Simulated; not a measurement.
# HfB2Br: a trial structure relaxed

Where does this trial cell of HfB2Br go when cell and atoms are let free?

Computed with an electronic-structure code (DFT PBE, scalar-relativistic, plane waves, PAW, unless a step's input says otherwise).

## 1. The starting structure

Symmetry: P-4m2, No. 115, tetragonal system. The conventional cell has a = 5.013 Å, b = 5.013 Å, c = 15.000 Å, α = 90.00°, β = 90.00°, γ = 90.00°. Hf (site symmetry -4m2) is surrounded by 4 B at 2.52 Å. B (site symmetry 2mm) has 2 Hf at 2.52 Å and 2 Br at 2.52 Å as nearest neighbours. Around Br (site symmetry -4m2) lie 4 B at 2.52 Å.

As a file:

```cif
data_structure
_symmetry_space_group_name_H-M 'P 1'
_symmetry_Int_Tables_number 1
_cell_length_a 5.0130
_cell_length_b 5.0130
_cell_length_c 15.0000
_cell_angle_alpha 90.000
_cell_angle_beta 90.000
_cell_angle_gamma 90.000
_cell_volume 376.95
loop_
_atom_site_label
_atom_site_type_symbol
_atom_site_fract_x
_atom_site_fract_y
_atom_site_fract_z
_atom_site_occupancy
Hf1 Hf 0.50000 0.50000 0.50000 1
B1 B 0.00000 0.50000 0.51941 1
B2 B 0.50000 0.00000 0.48059 1
Br1 Br 0.00000 0.00000 0.50000 1
```

The cell is invented: random sheet by layer group and Wyckoff sites. The dimensions are guesses.

Only a and b are periodic; c spans vacuum, so the box's volume, pressure and space group aren't properties of the sheet.

## 2. A first look at the guess

Input file input.yaml:

```yaml
crystal:
  lattice:
    - [5.013008, 0.0, 0.0]
    - [0.0, 5.013008, 0.0]
    - [0.0, 0.0, 15.0]
  atoms:
    - { symbol: Hf, position: [0.5, 0.5, 0.5] }
    - { symbol: B, position: [0.0, 0.5, 0.51940863] }
    - { symbol: B, position: [0.5, 0.0, 0.48059137] }
    - { symbol: Br, position: [0.0, 0.0, 0.5] }
  periodic: [true, true, false]
basis:
  ecutwfc: 420
kpoints:
  mp_grid: { grid: [4, 4, 1] }
hamiltonian:
  xc: pbe
scf:
  occupations: { method: gaussian, width: 0.1 }
  lower_state_search: "off"
output:
  forces: true
  stress: true
  eigenvalues: true
```

On the command line:

```sh
$ dft run input.yaml --threads 1 --pin off --max-ram 2048MiB --backend cpu --events-out ev --progress --plain --runs-dir out
```

Output, cut to the lines that bear on the results:

```text
Warning: crystal.periodic: the lattice vector that does not repeat stood 0.000° off the slab's normal, 15.000 Å along it as the deck builds it. The run solves the slab on a vector along the normal, 24.965 Å long, with every atom where it was (on the deck's vector they left 14.42 Å outside [...]
Warning: RAYON_NUM_THREADS=1 ignored (pool sized by the plan → 1); use --threads N
[...]
Pseudopotentials: kind: paw
Pseudopotential: Hf, paw, valence charge 26, recommended cutoff 420 eV (normal), Hf.paw
Pseudopotential: B, paw, valence charge 3, recommended cutoff 420 eV (normal), B.paw
Pseudopotential: Br, paw, valence charge 7, recommended cutoff 420 eV (normal), Br.paw
Functional definition: PBE
[...]
Crystal: 4 atoms, lattice volume = 627.365 Å³
Basis set: ecut = 420 eV, 12303 PW (Γ), exchange–correlation on 72×72×360 points (8 copies of the dense FFT grid, shifted against one another)
Bands: 24, of which v1, the nominal top of the filled ones, is band 20 counted from 1 (19 counted from 0)
Symmetry: 8 space group operations
Space group: P-4m2 (ITA 115), of the structure as read, at distance tolerance 8.6e-5 Å
k-points: 6 of 16
[...]
SCF iter   1: F=—  HF=-18808.557906 eV  |F-HF|=—  |Δ(HF+E_count)|=         —  Δρ=3.30e-3  dr2=8.71e-2  ethr=1.77e-3  ⟨swp⟩=9.8  Hψ=842  notcnv=0
[...]
SCF iter  10: F=-18808.552336 eV  HF=-18808.552336 eV  |F-HF|=1.11e-8  |Δ(HF+E_count)|=   7.46e-8  Δρ=9.06e-7  dr2=8.70e-9  ethr=2.56e-10  ⟨swp⟩=7.8  Hψ=715  notcnv=0
[...]
SCF converged after 10 iterations
Free energy (F): -18808.552336 eV
[...]
E sigma→0 (E₀):  -18808.535708 eV
Entropy (-TS):   -0.033257 eV (-8.314 meV/atom)
Fermi energy:    -3.943557 eV
[...]
--- Forces (eV/Å), atoms counted from 1 ---
  atom   1  Hf     0.00000000     0.00000000     0.00000000
  atom   2  B      0.00000000     0.00000000     0.52935675
  atom   3  B      0.00000000     0.00000000    -0.52935675
  atom   4  Br    -0.00000000     0.00000000     0.00000000
[...]
--- 2D stress c σ (N/m, compression-positive) ---
       -3.277574       0.000000       0.000000
        0.000000      -3.277574       0.000000
        0.000000       0.000000       0.000000
  P = ½ c Tr σ = -3.2776 N/m
--- Band table (eV; the first three rows and the last of 6) ---
  k-point 0: bands = ["-66.8595", "-35.7897", "-35.2868", "-35.2868", "-20.1725", "-16.9312", "-16.9005", "-16.9005", "-16.8284", "-16.7933", "-16.7207", "-16.7207", "-9.8495", "-9.4559", "-9.3737", "-9.3737", "-7.9020", "-3.6577", "-3.6577", "-3.5770", "-3.2977", "-2.9217", "-2.2863", "-2.1412"]
[...]
```

Wall time 8.4 s (1 thread of Arm Neoverse V2, shared host); peak memory 0.58 GiB.

The probe gives largest force 0.53 eV/Å, gap on this mesh none (metal). A guess like this is first relaxed loosely on the coarse mesh.

## 3. A loose first relaxation

input.yaml, as its differences from that of step 2:

```diff
@@ -24 +24,6 @@
   eigenvalues: true
+relax:
+  adjacent_minimum: "off"
+  f_tol: 0.04
+  max_steps: 70
+  cell: { stress_2d_tol: 0.16 }
```

On the command line:

```sh
$ dft run input.yaml --threads 1 --pin off --max-ram 2048MiB --backend cpu --events-out ev --progress --plain --runs-dir out
```

Output:

```text
Warning: crystal.periodic: the lattice vector that does not repeat stood 0.000° off the slab's normal, 15.000 Å along it as the deck builds it. The run solves the slab on a vector along the normal, 24.965 Å long, with every atom where it was (on the deck's vector they left 14.42 Å outside them, and the widest stretch free of ions among them is 0.29 Å). A fractional position that the run reports is one of the run's cell, which starts as this one, and not of the deck's: it goes into a deck with that cell's vectors. The slab on that cell runs as it stands in a deck that lists each atom with its symbol and moment, types crystal.periodic and leaves out crystal.checkpoint, crystal.saddle_side, crystal.structure_sha256, crystal.space_group, crystal.setting, crystal.reduce_to_primitive, crystal.supercell, crystal.defects and each atom's wyckoff. Where those keys changed the vectors of the plane, lay the indices of each lattice_plane and lattice_line anew on these rows. Along the normal they count this vector already. An outside_sphere can name other atoms there (type this run's as sites). In the order of the run's atom list the slab is: crystal.lattice: [[5.013008, 0.0, 0.0], [0.0, 5.013008, 0.0], [0.0, 0.0, 24.964517800000003]]; position: [0.5, 0.5, 0.300426391572442]; position: [0.0, 0.5, 0.3120881209249713]; position: [0.5, 0.0, 0.2887646622199127]; position: [0.0, 0.0, 0.300426391572442];
Warning: RAYON_NUM_THREADS=1 ignored (pool sized by the plan → 1); use --threads N
crystal.periodic: the lattice vector that does not repeat stood 0.000° off the slab's normal, 15.000 Å along it as the deck builds it. The run solves the slab on a vector along the normal, 24.965 Å long, with every atom where it was (on the deck's vector they left 14.42 Å outside them, and the widest stretch free of ions among them is 0.29 Å). A fractional position that the run reports is one of the run's cell, which starts as this one, and not of the deck's: it goes into a deck with that cell's vectors. The slab on that cell runs as it stands in a deck that lists each atom with its symbol and moment, types crystal.periodic and leaves out crystal.checkpoint, crystal.saddle_side, crystal.structure_sha256, crystal.space_group, crystal.setting, crystal.reduce_to_primitive, crystal.supercell, crystal.defects and each atom's wyckoff. Where those keys changed the vectors of the plane, lay the indices of each lattice_plane and lattice_line anew on these rows. Along the normal they count this vector already. An outside_sphere can name other atoms there (type this run's as sites). In the order of the run's atom list the slab is: crystal.lattice: [[5.013008, 0.0, 0.0], [0.0, 5.013008, 0.0], [0.0, 0.0, 24.964517800000003]]; position: [0.5, 0.5, 0.300426391572442]; position: [0.0, 0.5, 0.3120881209249713]; position: [0.5, 0.0, 0.2887646622199127]; position: [0.0, 0.0, 0.300426391572442];
Engine: dft, aarch64-unknown-linux-gnu
Pseudopotentials: kind: paw
Pseudopotential: Hf, paw, valence charge 26, recommended cutoff 420 eV (normal), Hf.paw
Pseudopotential: B, paw, valence charge 3, recommended cutoff 420 eV (normal), B.paw
Pseudopotential: Br, paw, valence charge 7, recommended cutoff 420 eV (normal), Br.paw
Functional definition: PBE
  parameter kappa = 0.804
  parameter beta = 0.06672455060314922
  exchange = pbe_x(kappa = kappa, mu = beta*pi^2/3)
  correlation = pbe_c(beta = beta)
Crystal: 4 atoms, lattice volume = 627.365 Å³
Basis set: ecut = 420 eV, 12303 PW (Γ), exchange–correlation on 72×72×360 points (8 copies of the dense FFT grid, shifted against one another)
Bands: 24, of which v1, the nominal top of the filled ones, is band 20 counted from 1 (19 counted from 0)
Symmetry: 8 space group operations
Space group: P-4m2 (ITA 115), of the structure as read, at distance tolerance 8.6e-5 Å
k-points: 6 of 16
Non-local potential: Hf, projectors of the file, l = 0: 3, l = 1: 2, l = 2: 2, l = 3: 3
Non-local potential: B, projectors of the file, l = 0: 2, l = 1: 2, l = 2: 1
Non-local potential: Br, projectors of the file, l = 0: 2, l = 1: 2, l = 2: 2
PAW form: soft (Blöchl's): semilocal exchange-correlation on the pseudo side does not see the compensation charge
PAW one-centre angular grid: Hf, 590 points (default); XC on 64 Gauss nodes
PAW one-centre angular grid: B, 110 points (default); XC on 64 Gauss nodes
PAW one-centre angular grid: Br, 110 points (default); XC on 64 Gauss nodes
Initial density: superposition of atomic densities (neutral atoms: chi_scale 0, normalization atom), corrected by the library's trained network
Initial wavefunctions: pseudopotential atomic-orbital guess
Functional: x = pbe(κ = 0.804, μ = 0.2195149727645171), c = pbe(β = 0.06672455060314922)
SCF iter   1: F=—  HF=-18808.557906 eV  |F-HF|=—  |Δ(HF+E_count)|=         —  Δρ=3.30e-3  dr2=8.71e-2  ethr=1.77e-3  ⟨swp⟩=9.8  Hψ=842  notcnv=0
preconditioner: auto → LDOS  [metal: Δε(μ)=0.077 eV  Ē_g=9.455 eV  σ=0.100 eV  W_gap=0.41  n_scr=48 (ndim 8)  ℏωp=8.3 eV  f_vac=0.808  D(μ)=6.28/eV (n_scr^D=22)  β→1.0]
SCF iter   2: F=—  HF=-18808.555091 eV  |F-HF|=—  |Δ(HF+E_count)|=   2.81e-3  Δρ=1.48e-3  dr2=1.84e-2  ethr=2.23e-4  ⟨swp⟩=3.2  Hψ=333  notcnv=0
SCF iter   3: F=—  HF=-18808.553190 eV  |F-HF|=—  |Δ(HF+E_count)|=   1.90e-3  Δρ=6.34e-4  dr2=5.49e-3  ethr=4.72e-5  ⟨swp⟩=3.5  Hψ=287  notcnv=0
SCF iter   4: F=—  HF=-18808.552677 eV  |F-HF|=—  |Δ(HF+E_count)|=   5.13e-4  Δρ=3.13e-4  dr2=1.26e-3  ethr=1.41e-5  ⟨swp⟩=3.0  Hψ=309  notcnv=0
SCF iter   5: F=—  HF=-18808.552354 eV  |F-HF|=—  |Δ(HF+E_count)|=   3.23e-4  Δρ=1.48e-4  dr2=2.05e-4  ethr=3.24e-6  ⟨swp⟩=2.5  Hψ=271  notcnv=0
SCF iter   6: F=—  HF=-18808.552293 eV  |F-HF|=—  |Δ(HF+E_count)|=   6.02e-5  Δρ=5.93e-5  dr2=3.65e-5  ethr=5.27e-7  ⟨swp⟩=2.7  Hψ=282  notcnv=0
SCF iter   7: F=—  HF=-18808.552334 eV  |F-HF|=—  |Δ(HF+E_count)|=   4.07e-5  Δρ=2.33e-5  dr2=6.14e-6  ethr=9.37e-8  ⟨swp⟩=2.3  Hψ=224  notcnv=0
SCF iter   8: F=—  HF=-18808.552336 eV  |F-HF|=—  |Δ(HF+E_count)|=   1.49e-6  Δρ=8.31e-6  dr2=9.12e-7  ethr=1.57e-8  ⟨swp⟩=2.3  Hψ=221  notcnv=0
SCF iter   9: F=—  HF=-18808.552336 eV  |F-HF|=—  |Δ(HF+E_count)|=   6.48e-7  Δρ=2.96e-6  dr2=1.06e-7  ethr=2.34e-9  ⟨swp⟩=3.2  Hψ=306  notcnv=0
SCF iter  10: F=-18808.552336 eV  HF=-18808.552336 eV  |F-HF|=1.06e-8  |Δ(HF+E_count)|=   7.36e-8  Δρ=9.33e-7  dr2=9.07e-9  ethr=2.56e-10  ⟨swp⟩=7.7  Hψ=690  notcnv=0
SCF 1 converged in 10 iterations: F = -18808.552336 eV  dr2 = 9.07e-9
relax step   1: F+E_penalty+E_count = -18808.55233628 eV  Δ(F+E_penalty+E_count) = +0.000e0 eV  max|allowed force component| = 5.294e-1 eV/Å  Δτ_max = 0.0000 Å  P = -3.278 N/m  Ω = 627.365 Å³  fix = [c, alpha, beta]  reactions: c +0.000 N/m  (10 SCF iters, dr2 threshold 1.00e-7 eV, accepted)
Crystal: 4 atoms, lattice volume = 601.873 Å³
Basis set: ecut = 420 eV, 11799 PW (Γ), exchange–correlation on 72×72×360 points (8 copies of the dense FFT grid, shifted against one another)
Initial density: handed on by an earlier stage of this run
Initial wavefunctions: those handed on with the density
iter 1 solved again at ethr=9.20e-4 eV; its pass at ethr=3.10e-3 eV (dr2=3.59e-1 eV) is discarded
SCF iter   1: F=—  HF=-18809.105885 eV  |F-HF|=—  |Δ(HF+E_count)|=         —  Δρ=6.56e-3  dr2=3.62e-1  ethr=9.20e-4  ⟨swp⟩=2.0  Hψ=1013  notcnv=0
preconditioner: auto → LDOS  [metal: Δε(μ)=0.087 eV  Ē_g=9.651 eV  σ=0.100 eV  W_gap=0.43  n_scr=48 (ndim 8)  ℏωp=8.4 eV  f_vac=0.803  D(μ)=5.62/eV (n_scr^D=14)  β→1.0]
SCF iter   2: F=—  HF=-18809.031144 eV  |F-HF|=—  |Δ(HF+E_count)|=   7.47e-2  Δρ=3.47e-3  dr2=8.97e-2  ethr=9.20e-4  ⟨swp⟩=3.2  Hψ=283  notcnv=0
SCF iter   3: F=—  HF=-18809.023793 eV  |F-HF|=—  |Δ(HF+E_count)|=   7.35e-3  Δρ=8.41e-4  dr2=1.11e-2  ethr=2.30e-4  ⟨swp⟩=2.5  Hψ=287  notcnv=0
SCF iter   4: F=—  HF=-18809.023789 eV  |F-HF|=—  |Δ(HF+E_count)|=   3.79e-6  Δρ=4.52e-4  dr2=2.98e-3  ethr=2.85e-5  ⟨swp⟩=3.7  Hψ=276  notcnv=0
SCF iter   5: F=—  HF=-18809.023620 eV  |F-HF|=—  |Δ(HF+E_count)|=   1.69e-4  Δρ=2.29e-4  dr2=4.74e-4  ethr=7.63e-6  ⟨swp⟩=2.3  Hψ=274  notcnv=0
SCF iter   6: F=—  HF=-18809.023486 eV  |F-HF|=—  |Δ(HF+E_count)|=   1.34e-4  Δρ=1.52e-4  dr2=2.79e-4  ethr=1.22e-6  ⟨swp⟩=2.5  Hψ=281  notcnv=0
SCF iter   7: F=—  HF=-18809.023461 eV  |F-HF|=—  |Δ(HF+E_count)|=   2.47e-5  Δρ=5.52e-5  dr2=3.02e-5  ethr=7.16e-7  ⟨swp⟩=2.8  Hψ=279  notcnv=0
SCF iter   8: F=—  HF=-18809.023469 eV  |F-HF|=—  |Δ(HF+E_count)|=   8.18e-6  Δρ=1.44e-5  dr2=2.41e-6  ethr=7.75e-8  ⟨swp⟩=2.8  Hψ=288  notcnv=0
SCF iter   9: F=-18809.023470 eV  HF=-18809.023470 eV  |F-HF|=2.33e-7  |Δ(HF+E_count)|=   6.94e-7  Δρ=3.70e-6  dr2=1.04e-7  ethr=1.03e-9  ⟨swp⟩=8.3  Hψ=962  notcnv=0
SCF 2 converged in 9 iterations: F = -18809.023470 eV  dr2 = 1.04e-7
relax step   2: F+E_penalty+E_count = -18809.02347042 eV  Δ(F+E_penalty+E_count) = -4.711e-1 eV  max|allowed force component| = 6.894e-1 eV/Å  Δτ_max = 0.1926 Å  P = -3.219 N/m  Ω = 601.873 Å³  energy of the carried Pulay correction = +1.168e-3 eV  fix = [c, alpha, beta]  reactions: c -0.000 N/m  (9 SCF iters, dr2 threshold 4.00e-7 eV, accepted)
Crystal: 4 atoms, lattice volume = 577.842 Å³
Basis set: ecut = 420 eV, 11183 PW (Γ), exchange–correlation on 72×72×360 points (8 copies of the dense FFT grid, shifted against one another)
iter 1 solved again at ethr=7.30e-4 eV; its pass at ethr=3.10e-3 eV (dr2=2.85e-1 eV) is discarded
SCF iter   1: F=—  HF=-18809.511475 eV  |F-HF|=—  |Δ(HF+E_count)|=         —  Δρ=5.64e-3  dr2=2.85e-1  ethr=7.30e-4  ⟨swp⟩=2.0  Hψ=990  notcnv=0
preconditioner: auto → LDOS  [insulator: Δε(μ)=0.157 eV  Ē_g=9.814 eV  σ=0.100 eV  W_gap=0.71  n_scr=48 (ndim 8)  ℏωp=8.6 eV  f_vac=0.799  D(μ)=5.01/eV (n_scr^D=8)  ε∞_Penn≈1.8  β→1.0]
SCF iter   2: F=—  HF=-18809.455558 eV  |F-HF|=—  |Δ(HF+E_count)|=   5.59e-2  Δρ=3.32e-3  dr2=7.48e-2  ethr=7.30e-4  ⟨swp⟩=2.7  Hψ=285  notcnv=0
SCF iter   3: F=—  HF=-18809.448285 eV  |F-HF|=—  |Δ(HF+E_count)|=   7.27e-3  Δρ=5.87e-4  dr2=5.02e-3  ethr=1.92e-4  ⟨swp⟩=2.8  Hψ=290  notcnv=0
SCF iter   4: F=—  HF=-18809.449002 eV  |F-HF|=—  |Δ(HF+E_count)|=   7.17e-4  Δρ=3.17e-4  dr2=1.18e-3  ethr=1.29e-5  ⟨swp⟩=2.8  Hψ=292  notcnv=0
SCF iter   5: F=—  HF=-18809.448489 eV  |F-HF|=—  |Δ(HF+E_count)|=   5.13e-4  Δρ=1.79e-4  dr2=2.72e-4  ethr=3.01e-6  ⟨swp⟩=2.5  Hψ=290  notcnv=0
SCF iter   6: F=—  HF=-18809.448516 eV  |F-HF|=—  |Δ(HF+E_count)|=   2.60e-5  Δρ=9.33e-5  dr2=1.18e-4  ethr=6.98e-7  ⟨swp⟩=2.8  Hψ=282  notcnv=0
SCF iter   7: F=—  HF=-18809.448508 eV  |F-HF|=—  |Δ(HF+E_count)|=   7.39e-6  Δρ=4.12e-5  dr2=2.03e-5  ethr=3.01e-7  ⟨swp⟩=2.5  Hψ=204  notcnv=0
SCF iter   8: F=—  HF=-18809.448510 eV  |F-HF|=—  |Δ(HF+E_count)|=   1.65e-6  Δρ=1.19e-5  dr2=1.80e-6  ethr=5.20e-8  ⟨swp⟩=3.2  Hψ=265  notcnv=0
SCF iter   9: F=-18809.448510 eV  HF=-18809.448510 eV  |F-HF|=8.92e-9  |Δ(HF+E_count)|=   1.91e-7  Δρ=3.78e-6  dr2=2.33e-7  ethr=1.03e-9  ⟨swp⟩=11.0  Hψ=893  notcnv=0
SCF 3 converged in 9 iterations: F = -18809.448510 eV  dr2 = 2.33e-7
relax step   3: F+E_penalty+E_count = -18809.44850997 eV  Δ(F+E_penalty+E_count) = -4.250e-1 eV  max|allowed force component| = 3.702e-1 eV/Å  Δτ_max = 0.1967 Å  P = -3.519 N/m  Ω = 577.842 Å³  energy of the carried Pulay correction = +2.315e-3 eV  fix = [c, alpha, beta]  reactions: c -0.000 N/m  (9 SCF iters, dr2 threshold 4.00e-7 eV, accepted)
[... 14 lines left out ...]
relax step   4: F+E_penalty+E_count = -18809.85944512 eV  Δ(F+E_penalty+E_count) = -4.109e-1 eV  max|allowed force component| = 7.448e-2 eV/Å  Δτ_max = 0.1907 Å  P = -2.606 N/m  Ω = 533.812 Å³  energy of the carried Pulay correction = +4.540e-3 eV  fix = [c, alpha, beta]  reactions: c -0.000 N/m  (9 SCF iters, dr2 threshold 4.00e-7 eV, accepted)
Crystal: 4 atoms, lattice volume = 478.836 Å³
Basis set: ecut = 420 eV, 9435 PW (Γ), exchange–correlation on 72×72×360 points (8 copies of the dense FFT grid, shifted against one another)
iter 1 solved again at ethr=7.26e-4 eV; its pass at ethr=3.10e-3 eV (dr2=2.83e-1 eV) is discarded
SCF iter   1: F=—  HF=-18810.119500 eV  |F-HF|=—  |Δ(HF+E_count)|=         —  Δρ=5.23e-3  dr2=2.83e-1  ethr=7.26e-4  ⟨swp⟩=1.5  Hψ=1152  notcnv=0
preconditioner: auto → LDOS  [insulator: Δε(μ)=0.489 eV  Ē_g=10.336 eV  σ=0.100 eV  W_gap=0.64  n_scr=50 (ndim 8)  ℏωp=9.4 eV  f_vac=0.785  D(μ)=6.66/eV (n_scr^D=32)  ε∞_Penn≈1.8  β→1.0]
SCF iter   2: F=—  HF=-18810.042794 eV  |F-HF|=—  |Δ(HF+E_count)|=   7.67e-2  Δρ=2.73e-3  dr2=4.61e-2  ethr=7.26e-4  ⟨swp⟩=2.3  Hψ=222  notcnv=0
SCF iter   3: F=—  HF=-18810.044190 eV  |F-HF|=—  |Δ(HF+E_count)|=   1.40e-3  Δρ=1.33e-3  dr2=2.05e-2  ethr=1.18e-4  ⟨swp⟩=2.5  Hψ=293  notcnv=0  defer=1
SCF iter   4: F=—  HF=-18810.040900 eV  |F-HF|=—  |Δ(HF+E_count)|=   3.29e-3  Δρ=5.63e-4  dr2=2.15e-3  ethr=5.26e-5  ⟨swp⟩=2.5  Hψ=253  notcnv=0  defer=1
SCF iter   5: F=—  HF=-18810.040343 eV  |F-HF|=—  |Δ(HF+E_count)|=   5.57e-4  Δρ=2.51e-4  dr2=4.77e-4  ethr=5.51e-6  ⟨swp⟩=3.5  Hψ=373  notcnv=0  defer=1
SCF iter   6: F=—  HF=-18810.040165 eV  |F-HF|=—  |Δ(HF+E_count)|=   1.79e-4  Δρ=1.13e-4  dr2=1.26e-4  ethr=1.22e-6  ⟨swp⟩=3.3  Hψ=316  notcnv=0  defer=1
SCF iter   7: F=—  HF=-18810.040230 eV  |F-HF|=—  |Δ(HF+E_count)|=   6.54e-5  Δρ=5.88e-5  dr2=3.68e-5  ethr=3.22e-7  ⟨swp⟩=2.3  Hψ=246  notcnv=0  defer=1
SCF iter   8: F=—  HF=-18810.040234 eV  |F-HF|=—  |Δ(HF+E_count)|=   4.37e-6  Δρ=2.18e-5  dr2=3.55e-6  ethr=9.45e-8  ⟨swp⟩=3.3  Hψ=238  notcnv=0  defer=1
SCF iter   9: F=-18810.040236 eV  HF=-18810.040236 eV  |F-HF|=2.29e-7  |Δ(HF+E_count)|=   1.55e-6  Δρ=5.63e-6  dr2=1.88e-7  ethr=1.03e-9  ⟨swp⟩=11.0  Hψ=1171  notcnv=0
the search or the solves at the SCF's close seem to have found levels that the self-consistency loop had missed (the run counts 1). By its estimate they hold under 1e-12 electrons; where the run keeps them, the occupations were computed again with them
SCF 5 converged in 9 iterations: F = -18810.040236 eV  dr2 = 1.88e-7
relax step   5: F+E_penalty+E_count = -18810.04023610 eV  Δ(F+E_penalty+E_count) = -1.808e-1 eV  max|allowed force component| = 3.114e-1 eV/Å  Δτ_max = 0.0832 Å  P = +0.535 N/m  Ω = 478.836 Å³  energy of the carried Pulay correction = +7.568e-3 eV  fix = [c, alpha, beta]  reactions: c +0.000 N/m  (9 SCF iters, dr2 threshold 4.00e-7 eV, accepted)
Step failed. What follows is not a result of the run: it is the report of the last solve that finished, which converged after 9 SCF iterations.
Free energy (F): -18810.040236 eV
Harris-Foulkes:  -18810.040236 eV  (|F-HF|=2.29e-7)
Internal energy: -18810.008575 eV  (E = F + TS)
E sigma→0 (E₀):  -18810.024405 eV
Entropy (-TS):   -0.031661 eV (-7.915 meV/atom)
Fermi energy:    -4.708734 eV
--- Per-component energies (eV) ---
  E_band       = -754.935189
  E_kinetic    = 637.282900
  E_local      = -46479.753261  (includes V_loc(G=0)·N_el)
  E_nonlocal   = -1144.278899
  E_hartree    = 22631.709917
  E_xc         = -621.686401
  E_vxc        = -436.648779  (∫ρ·V_xc dr)
  E_paw        = -9331.830617  (= ΣΔE_a)
  E_vpaw       = 1405.051182  (= ΣTr[D̂ρ^β])
  E_aug_tail   = -0.000003  (compensation charges beyond the density's cutoff)
  E_ewald      = 15498.547788
  E_smearing   = -0.031661  (= −TS)
  E_closure    = -0.000000  (closes the sum)
  Σ components = -18810.040236   (vs F -18810.040236, Δ=0.00e0)
--- Forces (eV/Å), atoms counted from 1 ---
  atom   1  Hf     0.00000000     0.00000000    -0.00000000
  atom   2  B      0.00000000     0.00000000     0.31140261
  atom   3  B      0.00000000     0.00000000    -0.31140261
  atom   4  Br    -0.00000000    -0.00000000     0.00000000
  max |Σ_I F_I| component: 2.22e-16 eV/Å
--- 2D stress c σ (N/m, compression-positive) ---
        0.511504       0.000000      -0.000000
        0.000000       0.511504      -0.000000
       -0.000000      -0.000000       0.000000
  P = ½ c Tr σ = 0.5115 N/m
--- Band table (eV; the first three rows and the last of 6) ---
  k-point 0: bands = ["-66.7344", "-35.4163", "-35.4163", "-35.4148", "-22.3015", "-16.7463", "-16.7405", "-16.7405", "-16.7209", "-16.7068", "-16.7068", "-16.6944", "-11.6118", "-11.0017", "-11.0017", "-10.1232", "-8.6975", "-5.5582", "-5.5582", "-5.4160", "-4.6325", "-3.7647", "-1.5967", "-0.7891"]
  k-point 1: bands = ["-66.7343", "-35.4270", "-35.4151", "-35.4145", "-22.2014", "-16.7454", "-16.7381", "-16.7376", "-16.7214", "-16.7106", "-16.7055", "-16.6944", "-12.8925", "-11.1841", "-11.1702", "-8.7988", "-7.6219", "-5.5706", "-5.5365", "-5.1608", "-4.6984", "-2.8804", "-1.7566", "-1.5601"]
  k-point 2: bands = ["-66.7342", "-35.4377", "-35.4143", "-35.4138", "-22.0961", "-16.7444", "-16.7358", "-16.7335", "-16.7218", "-16.7136", "-16.7041", "-16.6953", "-13.7001", "-11.3262", "-10.9998", "-8.0342", "-7.1756", "-5.8944", "-5.4662", "-4.2838", "-3.6892", "-2.7390", "-2.5050", "-1.2762"]
  k-point 5: bands = ["-66.7341", "-35.4332", "-35.4332", "-35.4138", "-22.0708", "-16.7429", "-16.7377", "-16.7377", "-16.7236", "-16.7123", "-16.7123", "-16.6927", "-12.8258", "-12.8258", "-10.0559", "-7.6689", "-7.0250", "-7.0250", "-5.6297", "-4.2137", "-2.9031", "-2.0245", "-2.0245", "-1.7603"]
  the weakly bound empty levels are not read free of the cell's end (walk_step)
End of that report.
Error: this geometry's ions and any external_charges that add to its thickness leave 10.42 Å inside the cut of a slab, less than keeps its energies, forces and levels apart from the length of the vector that does not repeat. The run stands on 25.0 Å: of a walk, start a new run from the last geometry that it wrote, on the cell written with it and without its state (checkpoint.read): that run sets the vector longer where half of it is under 11.4 Å longer than that thickness; else type it 28.0 Å high, and each fraction along it times the written length over the new; of a band, list its images (neb.initial_path)
```

Run time: 50 s. Hardware: 1 thread of Arm Neoverse V2, shared host; peak memory 0.6 GiB.

The program stopped on an error.

(Continued in part 2 of 2.)
